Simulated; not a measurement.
# ReB2: a trial structure relaxed

Aim: relax ReB2 from this start, Fe2P type (P-62m, No. 189), and see where it ends.

Computed with an electronic-structure code (DFT PBE, scalar-relativistic, plane waves, PAW, unless a step's input says otherwise).

## 1. The structure to begin with

Symmetry: P-62m, No. 189, hexagonal system. Conventional cell: a = 5.315 Å, b = 5.315 Å, c = 3.108 Å, α = 90.00°, β = 90.00°, γ = 120.00°. Re (site symmetry -6) has 9 B at 2.01 to 2.23 Å as nearest neighbours. Re (site symmetry -62m) has 9 B at 2.07 to 2.18 Å as nearest neighbours. Around B (site symmetry m2m) lie 4 Re at 2.01 to 2.07 Å. B (site symmetry m2m) is surrounded by 5 Re at 2.18 to 2.23 Å.

As a file:

```xyz
9
Lattice="5.3146 0.0000 0.0000 -2.6573 4.6026 0.0000 0.0000 0.0000 3.1081" Properties=species:S:1:pos:R:3 pbc="T T T"
Re    0.0000    3.0684    0.0000
Re    2.6573    1.5342    0.0000
Re    0.0000    0.0000    1.5540
B     1.3606    0.0000    0.0000
B     1.9770    3.4243    0.0000
B    -0.6803    1.1783    0.0000
B     3.1303    0.0000    1.5540
B     1.0921    1.8916    1.5540
B    -1.5652    2.7109    1.5540
```

## 2. A first look at the start

input.yaml reads:

```yaml
crystal:
  lattice:
    - [5.3146025292, 0.0, 0.0]
    - [-2.6573012647, 4.6025808014, 0.0]
    - [0.0, 0.0, 3.1080977778]
  atoms:
    - { symbol: Re, position: [0.3333333333, 0.6666666667, 0.0] }
    - { symbol: Re, position: [0.6666666667, 0.3333333333, 0.0] }
    - { symbol: Re, position: [0.0, 0.0, 0.5] }
    - { symbol: B, position: [0.256005, 0.0, 0.0] }
    - { symbol: B, position: [0.743995, 0.743995, 0.0] }
    - { symbol: B, position: [0.0, 0.256005, 0.0] }
    - { symbol: B, position: [0.589005, 0.0, 0.5] }
    - { symbol: B, position: [0.410995, 0.410995, 0.5] }
    - { symbol: B, position: [0.0, 0.589005, 0.5] }
basis:
  ecutwfc: 420
kpoints:
  mp_grid: { grid: [6, 6, 6] }
hamiltonian:
  xc: pbe
scf:
  occupations: { method: gaussian, width: 0.1 }
  lower_state_search: "off"
output:
  forces: true
  stress: true
  eigenvalues: true
```

Launch:

```
dft run input.yaml --threads 1 --pin off --max-ram 2560MiB --backend cpu --events-out ev --progress --plain --runs-dir out
```

Standard output, shortened:

```text
[...]
SCF converged after 6 iterations
Free energy (F): -33530.994786 eV
[...]
E sigma→0 (E₀):  -33530.982195 eV
Entropy (-TS):   -0.025180 eV (-2.798 meV/atom)
Fermi energy:    20.295641 eV
[...]
--- Forces (eV/Å), atoms counted from 1 ---
  atom   1  Re     0.00000000     0.00000000    -0.00000000
  atom   2  Re     0.00000000    -0.00000000     0.00000000
  atom   3  Re    -0.00000000    -0.00000000    -0.00000000
  atom   4  B      0.06462424     0.00000000     0.00000000
  atom   5  B     -0.03231212    -0.05596623    -0.00000000
  atom   6  B     -0.03231212     0.05596623     0.00000000
  atom   7  B      0.39178534     0.00000000     0.00000000
  atom   8  B     -0.19589267    -0.33929606     0.00000000
[...]
--- Stress (GPa, compression-positive) ---
       77.952486      -0.000000       0.000000
       -0.000000      77.952486      -0.000000
        0.000000      -0.000000      22.634658
  P = ⅓ Tr σ = 59.5132 GPa (595.132 kbar)
--- Band table (eV; the first three rows and the last of 28) ---
[...]
```

Wall time 3.4 s (1 thread of Intel Xeon 6975P-C (Granite Rapids), shared host); peak memory 0.38 GiB.

From the probe: pressure 59.5 GPa, largest force 0.39 eV/Å, gap on this mesh none (metal). With stress or forces this large, a rough relaxation on a coarse mesh goes ahead of the careful one.

(Continued in part 2 of 4.)
